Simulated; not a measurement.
# EuZn3 (AuCu3 type): the equilibrium volume

Aim: the volume at which the pressure of EuZn3 (AuCu3 type) vanishes. The cell was built by placing the elements on the sites of a structure type; the runs don't test whether it is the stable form.

Method: DFT PBE+U (U_eff = 6 eV on Eu 4f), scalar-relativistic, plane waves, PAW.

3 further runs of the same task are left out: 1 for a known fault of the program, 2 that didn't finish. Runs told in other sessions of the task aren't counted.

**1. The starting structure**

The structure is cubic, space group Pm-3m (No. 221). The conventional cell has a = 4.307 Å, b = 4.307 Å, c = 4.307 Å, α = 90.00°, β = 90.00°, γ = 90.00°. Eu (site symmetry m-3m) has 12 Zn at 3.05 Å in its first shell of neighbours. Around Zn (site symmetry 4/mmm) lie 4 Eu at 3.05 Å and 8 Zn at 3.05 Å.

Coordinates:

```
CELL_PARAMETERS angstrom
4.30653 0.00000 0.00000
0.00000 4.30653 0.00000
0.00000 0.00000 4.30653
ATOMIC_POSITIONS crystal
Eu 0.00000 0.00000 0.00000
Zn 0.00000 0.50000 0.50000
Zn 0.50000 0.50000 0.00000
Zn 0.50000 0.00000 0.50000
```

Starting moments: Eu 7.00 μB.

**2. Seeding the open shells on a coarse mesh**

Input file input.yaml:

```yaml
crystal:
  lattice:
    - [4.3065341438, 0.0, 0.0]
    - [0.0, 4.3065341438, 0.0]
    - [0.0, 0.0, 4.3065341438]
  atoms:
    - { symbol: Eu, position: [0.0, 0.0, 0.0], spin: 7.0 }
    - { symbol: Zn, position: [0.0, 0.5, 0.5] }
    - { symbol: Zn, position: [0.5, 0.5, 0.0] }
    - { symbol: Zn, position: [0.5, 0.0, 0.5] }
basis:
  ecutwfc: 420
  ecutrho_ratio: 4
kpoints:
  mp_grid: { grid: [3, 3, 3] }
hamiltonian:
  xc: pbe
  hubbard: { sites: [{ species: Eu, l: f, u_eff: 6.0 }] }
scf:
  occupations: { method: gaussian, width: 0.05 }
output:
  forces: true
  stress: true
  eigenvalues: true
  populations: true
  hubbard: { sites: [{ species: Eu, l: f }] }
magnetization:
  spin_polarized: true
```

Command:

```
> dft run input.yaml --threads 2 --pin off --max-ram 2662MiB --backend cpu --events-out ev --progress --plain --runs-dir out
```

The program printed:

```text
Warning: RAYON_NUM_THREADS=2 ignored (pool sized by the plan → 2); use --threads N
Eu: projections on atomic orbitals take those of the free atom [Kr 4d10] 4f7 5s2 5p6 5d0 6s2, of charge +0.00 (hamiltonian.pseudopotentials.projection_atoms); the dataset's partial waves leave at most 1.0e-3 of an orbital's norm unspanned inside its sphere
Zn: projections on atomic orbitals take those of the free atom [Ar] 3d10 4s2, of charge +0.00 (hamiltonian.pseudopotentials.projection_atoms); the dataset's partial waves leave at most 6.8e-7 of an orbital's norm unspanned inside its sphere
Engine: dft, aarch64-unknown-linux-gnu
Pseudopotentials: kind: paw
Pseudopotential: Eu, paw, valence charge 17, recommended cutoff 420 eV (normal), Eu.paw
Pseudopotential: Zn, paw, valence charge 12, recommended cutoff 420 eV (normal), Zn.paw
Functional definition: PBE
  parameter kappa = 0.804
  parameter beta = 0.06672455060314922
  exchange = pbe_x(kappa = kappa, mu = beta*pi^2/3)
  correlation = pbe_c(beta = beta)
Crystal: 4 atoms, lattice volume = 79.870 Å³
Basis set: ecut = 420 eV, 1551 PW (Γ), exchange–correlation on 60×60×60 points (8 copies of the dense FFT grid, shifted against one another)
Bands: 39, of which v1, the nominal top of the filled ones, is band 27 counted from 1 (26 counted from 0)
Symmetry: 48 space group operations
Space group: Pm-3m (ITA 221), of the structure as read, at distance tolerance 4.3e-5 Å
Magnetic group: BNS 221.92 (UNI 1594), of the structure as read, at distance tolerance 4.3e-5 Å
k-points: 4 of 27
Non-local potential: Eu, projectors of the file, l = 0: 3, l = 1: 2, l = 2: 2, l = 3: 3
Non-local potential: Zn, projectors of the file, l = 0: 2, l = 1: 2, l = 2: 3, l = 3: 1
PAW form: soft (Blöchl's): semilocal exchange-correlation on the pseudo side does not see the compensation charge
PAW one-centre angular grid: Eu, 590 points (default); XC on 64 Gauss nodes
PAW one-centre angular grid: Zn, 590 points (default); XC on 64 Gauss nodes
Initial density: superposition of atomic densities (chi_scale 0.1, normalization cell)
Initial wavefunctions: pseudopotential atomic-orbital guess
Functional: x = pbe(κ = 0.804, μ = 0.2195149727645171), c = pbe(β = 0.06672455060314922)
SCF iter   1: F=—  HF=-18723.089315 eV  |F-HF|=—  |Δ(HF+E_count)|=         —  Δρ=4.78e-2 (↑4.78e-2 ↓3.55e-2)  dr2=5.72e0  dr2_m=4.88e-1  M=7.519 μB ∫|m|=7.525 μB  β_m=0.30  ethr=3.10e-3  ⟨swp⟩=6.6  Hψ=1357  notcnv=0  defer=1
preconditioner: auto → Resta (q_TF=auto, 2.548 Å⁻¹)  ε∞=8.0  [insulator: Δε(μ)=0.190 eV  Ē_g=11.198 eV  σ=0.050 eV  W_gap=0.79  n_scr=26 (ndim 8)  ℏωp=29.7 eV  f_vac=0.000  D(μ)=4.85/eV (n_scr^D=56)  ε∞_Penn≈8.0]
spin=Collinear: Resta preconditioning applied to the charge; magnetization (m = ρ↑ − ρ↓) channel mixes plain (no charge-response kernel on spin).
SCF iter   2: F=—  HF=-18722.954815 eV  |F-HF|=—  |Δ(HF+E_count)|=   1.35e-1  Δρ=2.59e-2 (↑2.59e-2 ↓1.98e-2)  dr2=1.82e0  dr2_m=2.05e-1  M=7.519 μB ∫|m|=7.531 μB  β_m=0.42  ethr=3.10e-3  ⟨swp⟩=3.4  Hψ=702  notcnv=0
SCF iter   3: F=—  HF=-18723.266969 eV  |F-HF|=—  |Δ(HF+E_count)|=   3.12e-1  Δρ=1.36e-2 (↑1.36e-2 ↓8.85e-3)  dr2=5.73e-1  dr2_m=3.87e-2  M=7.519 μB ∫|m|=7.549 μB  β_m=0.52  ethr=3.10e-3  ⟨swp⟩=2.8  Hψ=531  notcnv=0
SCF iter   4: F=—  HF=-18723.358284 eV  |F-HF|=—  |Δ(HF+E_count)|=   9.13e-2  Δρ=4.09e-3 (↑4.09e-3 ↓3.49e-3)  dr2=2.87e-2  dr2_m=2.43e-3  M=7.519 μB ∫|m|=7.575 μB  β_m=0.53  ethr=1.08e-3  ⟨swp⟩=3.5  Hψ=816  notcnv=0
SCF iter   5: F=—  HF=-18723.367049 eV  |F-HF|=—  |Δ(HF+E_count)|=   8.77e-3  Δρ=2.15e-3 (↑2.15e-3 ↓1.59e-3)  dr2=4.47e-3  dr2_m=1.01e-3  M=7.519 μB ∫|m|=7.571 μB  β_m=0.59  ethr=5.42e-5  ⟨swp⟩=3.1  Hψ=678  notcnv=0
SCF iter   6: F=—  HF=-18723.374040 eV  |F-HF|=—  |Δ(HF+E_count)|=   6.99e-3  Δρ=1.69e-3 (↑1.69e-3 ↓8.39e-4)  dr2=2.38e-3  dr2_m=4.52e-4  M=7.519 μB ∫|m|=7.568 μB  β_m=0.79  ethr=8.43e-6  ⟨swp⟩=2.8  Hψ=566  notcnv=0
SCF iter   7: F=—  HF=-18723.377116 eV  |F-HF|=—  |Δ(HF+E_count)|=   3.08e-3  Δρ=3.07e-4 (↑3.07e-4 ↓1.62e-4)  dr2=1.48e-4  dr2_m=9.92e-6  M=7.519 μB ∫|m|=7.568 μB  β_m=0.90  ethr=4.50e-6  ⟨swp⟩=2.4  Hψ=604  notcnv=0
SCF iter   8: F=—  HF=-18723.377231 eV  |F-HF|=—  |Δ(HF+E_count)|=   1.16e-4  Δρ=6.78e-5 (↑6.78e-5 ↓2.84e-5)  dr2=6.19e-6  dr2_m=6.62e-7  M=7.519 μB ∫|m|=7.568 μB  β_m=0.95  ethr=2.79e-7  ⟨swp⟩=2.0  Hψ=587  notcnv=0
Initial density: handed on by an earlier stage of this run
iter 1 solved again at ethr=1.69e-8 eV; its pass at ethr=1.89e-6 eV (dr2=8.94e-6 eV) is discarded
SCF iter   1: F=—  HF=-18723.377274 eV  |F-HF|=—  |Δ(HF+E_count)|=         —  Δρ=1.67e-4 (↑1.67e-4 ↓2.75e-5)  dr2=2.60e-5  dr2_m=5.14e-6  M=7.519 μB ∫|m|=7.568 μB  ethr=1.69e-8  ⟨swp⟩=1.9  Hψ=2502  notcnv=0
iteration 1: the SCF starts in the orbital order of the open f shells that the search before it chose, by its bands or by converging an SCF in each of two, with that order's moments; no other order was found more than 0.2 meV higher (one found slightly lower counts as degenerate)
preconditioner: auto → Resta (q_TF=auto, 2.548 Å⁻¹)  ε∞=6.5  [insulator: Δε(μ)=0.119 eV  Ē_g=12.641 eV  σ=0.050 eV  W_gap=0.86  n_scr=26 (ndim 8)  ℏωp=29.7 eV  f_vac=0.000  D(μ)=3.93/eV (n_scr^D=32)  ε∞_Penn≈6.5]
spin=Collinear: Resta preconditioning applied to the charge; magnetization (m = ρ↑ − ρ↓) channel mixes plain (no charge-response kernel on spin).
SCF iter   2: F=—  HF=-18723.377332 eV  |F-HF|=—  |Δ(HF+E_count)|=   5.79e-5  Δρ=4.46e-4 (↑4.46e-4 ↓7.67e-5)  dr2=2.13e-4  dr2_m=2.88e-5  M=7.519 μB ∫|m|=7.568 μB  β_m=0.30  ethr=1.69e-8  ⟨swp⟩=3.0  Hψ=647  notcnv=0
SCF iter   3: F=—  HF=-18723.377273 eV  |F-HF|=—  |Δ(HF+E_count)|=   5.87e-5  Δρ=3.61e-5 (↑2.80e-5 ↓3.61e-5)  dr2=6.65e-6  dr2_m=2.33e-8  M=7.519 μB ∫|m|=7.568 μB  β_m=0.30  ethr=1.69e-8  ⟨swp⟩=2.6  Hψ=615  notcnv=0
SCF iter   4: F=—  HF=-18723.377272 eV  |F-HF|=—  |Δ(HF+E_count)|=   1.34e-6  Δρ=2.56e-5 (↑1.78e-5 ↓2.56e-5)  dr2=1.92e-6  dr2_m=1.67e-7  M=7.519 μB ∫|m|=7.568 μB  β_m=0.64  ethr=1.26e-8  ⟨swp⟩=1.1  Hψ=315  notcnv=0
SCF iter   5: F=—  HF=-18723.377271 eV  |F-HF|=—  |Δ(HF+E_count)|=   6.53e-7  Δρ=1.66e-5 (↑1.66e-5 ↓5.30e-6)  dr2=1.17e-7  dr2_m=5.88e-8  M=7.519 μB ∫|m|=7.568 μB  β_m=0.82  ethr=3.63e-9  ⟨swp⟩=2.0  Hψ=522  notcnv=0
SCF iter   6: F=—  HF=-18723.377271 eV  |F-HF|=—  |Δ(HF+E_count)|=   9.22e-8  Δρ=7.70e-6 (↑7.70e-6 ↓5.88e-6)  dr2=7.25e-8  dr2_m=4.10e-9  M=7.519 μB ∫|m|=7.568 μB  β_m=0.59  ethr=1.89e-10  ⟨swp⟩=5.6  Hψ=1297  notcnv=0
SCF iter   7: F=-18723.377271 eV  HF=-18723.377271 eV  |F-HF|=1.86e-10  |Δ(HF+E_count)|=   5.05e-8  Δρ=6.40e-7 (↑6.40e-7 ↓5.49e-7)  dr2=6.48e-10  dr2_m=4.08e-11  M=7.519 μB ∫|m|=7.568 μB  ethr=1.37e-10  ⟨swp⟩=5.1  Hψ=1114  notcnv=0
SCF 1 converged in 7 iterations: F = -18723.377271 eV  dr2 = 6.48e-10
SCF converged after 15 iterations (8 of them in the search for the orbital order of the open f shells)
Magnetization: 7.5186 μB (30.2593 up, 22.7407 down)
Absolute magnetization: 7.5743 μB (∫|ρ↑−ρ↓|, with the PAW one-centre terms)
Spin contamination: 0.0170 ħ² per cell (⟨S²⟩ above its minimum at these occupations)
Per-site moments (μB) at R_I (Å): [(6.893025477121206, 1.256136542303108), (0.062290988909841784, 1.256136542303108), (0.0622909889098412, 1.256136542303108), (0.062290988909841895, 1.256136542303108)]
Free energy (F): -18723.377271 eV
Harris-Foulkes:  -18723.377271 eV  (|F-HF|=1.86e-10)
Internal energy: -18723.372234 eV  (E = F + TS)
E sigma→0 (E₀):  -18723.374753 eV
Entropy (-TS):   -0.005037 eV (-1.259 meV/atom)
Fermi energy:    10.820846 eV
--- Per-component energies (eV) ---
  E_band       = 137.335708
  E_kinetic    = 750.545169
  E_local      = -6603.869410  (includes V_loc(G=0)·N_el)
  E_nonlocal   = 2303.536259
  E_hartree    = 2732.927289
  E_xc         = -591.963464
  E_vxc        = -362.435935  (∫ρ·V_xc dr)
  E_hubbard    = 0.231423  (on-site DFT+U / exact-exchange correction)
  E_vhub       = -20.372146  (the Hubbard potential's part of the band-sum identity)
  E_paw        = -11861.252377  (= ΣΔE_a)
  E_vpaw       = -1395.921991  (= ΣTr[D̂ρ^β])
  E_aug_tail   = -0.001072  (compensation charges beyond the density's cutoff)
  E_ewald      = -5453.526052
  E_smearing   = -0.005037  (= −TS)
  E_closure    = 0.000000  (closes the sum)
  Σ components = -18723.377271   (vs F -18723.377271, Δ=0.00e0)
--- Forces (eV/Å), atoms counted from 1 ---
  atom   1  Eu    -0.00000000    -0.00000000     0.00000000
  atom   2  Zn     0.00000000    -0.00000000     0.00000000
  atom   3  Zn     0.00000000    -0.00000000     0.00000000
  atom   4  Zn     0.00000000    -0.00000000     0.00000000
  max |Σ_I F_I| component: 4.78e-29 eV/Å
--- Stress (GPa, compression-positive) ---
        5.637890       0.000000       0.000000
        0.000000       5.637890       0.000000
        0.000000       0.000000       5.637890
  P = ⅓ Tr σ = 5.6379 GPa (56.379 kbar)
--- Band table (eV; the first three rows and the last of 8) ---
  k-point 0 ↑: bands = ["-29.3346", "-8.2446", "-8.2446", "-8.2446", "2.7153", "3.3472", "3.3472", "3.3472", "3.3520", "3.3602", "3.3602", "3.7298", "3.7298", "3.7298", "3.9136", "3.9136", "4.0127", "4.0740", "4.0740", "4.0740", "8.7171", "8.7171", "8.7171", "8.7739", "8.7739", "8.7739", "8.8943", "9.5303", "9.5303", "11.5138", "11.5138", "11.5138", "14.6771", "14.6771", "14.6771", "15.9543", "17.0798", "17.0798", "17.1740"]
  k-point 1 ↑: bands = ["-29.3317", "-8.3638", "-8.2395", "-8.2395", "3.3866", "3.4041", "3.4708", "3.5010", "3.5010", "3.5286", "3.6733", "3.6933", "3.7606", "3.7606", "3.8816", "3.8816", "3.8931", "3.9386", "4.0226", "4.0741", "6.7093", "8.6523", "8.7969", "8.7969", "8.8879", "8.8936", "8.8957", "8.8957", "10.2611", "10.9003", "10.9003", "13.1244", "13.2956", "14.5142", "14.5142", "14.7731", "16.8166", "17.6786", "18.1368"]
  k-point 2 ↑: bands = ["-29.3291", "-8.3505", "-8.3418", "-8.2342", "3.4555", "3.4876", "3.5699", "3.5719", "3.5812", "3.6646", "3.6704", "3.6945", "3.7051", "3.7853", "3.8184", "3.8187", "3.8406", "3.9078", "3.9536", "4.8211", "7.2286", "7.6222", "8.7305", "8.8547", "8.8812", "8.8948", "8.9192", "8.9352", "8.9515", "10.2445", "11.3892", "12.2466", "13.1674", "14.5388", "15.2857", "16.0438", "16.5688", "16.6780", "18.4165"]
  k-point 3 ↓: bands = ["-26.1964", "-6.0362", "-6.0149", "-6.0149", "3.3943", "3.4859", "3.4859", "3.5326", "3.6269", "3.6269", "3.6991", "3.7256", "3.7891", "3.7891", "3.8300", "3.8300", "3.9148", "3.9148", "4.0415", "5.9004", "8.1631", "8.1631", "9.4927", "11.3197", "11.3197", "12.1474", "16.7390", "16.7390", "17.3365", "17.9549", "17.9549", "18.8080", "19.3436", "19.3715", "19.3715", "19.4618", "19.7234", "19.7234", "20.3609"]
Occupation matrices written to <dir>
--- Löwdin populations: 4 sites ---
  site symbol       q [e]    m [muB]
     0     Eu     18.7208     7.4094
     1     Zn     11.1921    -0.0311
     2     Zn     11.1921    -0.0311
     3     Zn     11.1921    -0.0311
  spilling = 0.013259 (of n_electrons = 53.000000)
--- Occupation matrices: 1 shell (run DFT+U table (all-electron-ortho-atomic); ε = 1.02e-4) ---
  Eu0 f_4F: site group Oh (m-3m)
  Eu0 f_4F up     Tr n = 6.9336  λ = 0.990 0.990 0.990 0.991 0.991 0.991 0.992  [3× z3 0.33 (T1u 1.00) T1u(1.00) | 3× z(x2-y2) 0.33 (T2u 1.00) T2u(1.00) | xyz 1.00 (A2u 1.00) A2u(1.00)]
  Eu0 f_4F dn     Tr n = 0.0114  λ = 0.001 0.001 0.001 0.002 0.002 0.002 0.002  [3× z3 0.33 (T1u 1.00) T1u(1.00) | 3× z(x2-y2) 0.33 (T2u 1.00) T2u(1.00) | xyz 1.00 (A2u 1.00) A2u(1.00)]
  Tr n, λ and their labels are of the run-group-symmetrised matrices; stabiliser: 48 of 96 elements of G0×{1,Θ} (closed), max defect 4.2e-15 at τ = 2.2e-5
```

It took 4 s on 2 threads of Arm Neoverse V2, shared host; peak memory 0.37 GiB.

In short: volume 19.968 Å³/atom, pressure 5.64 GPa, metallic, spin moments in the atoms' spheres Eu 6.89; Zn 0.06 μB.

[end of part 1 of 4]
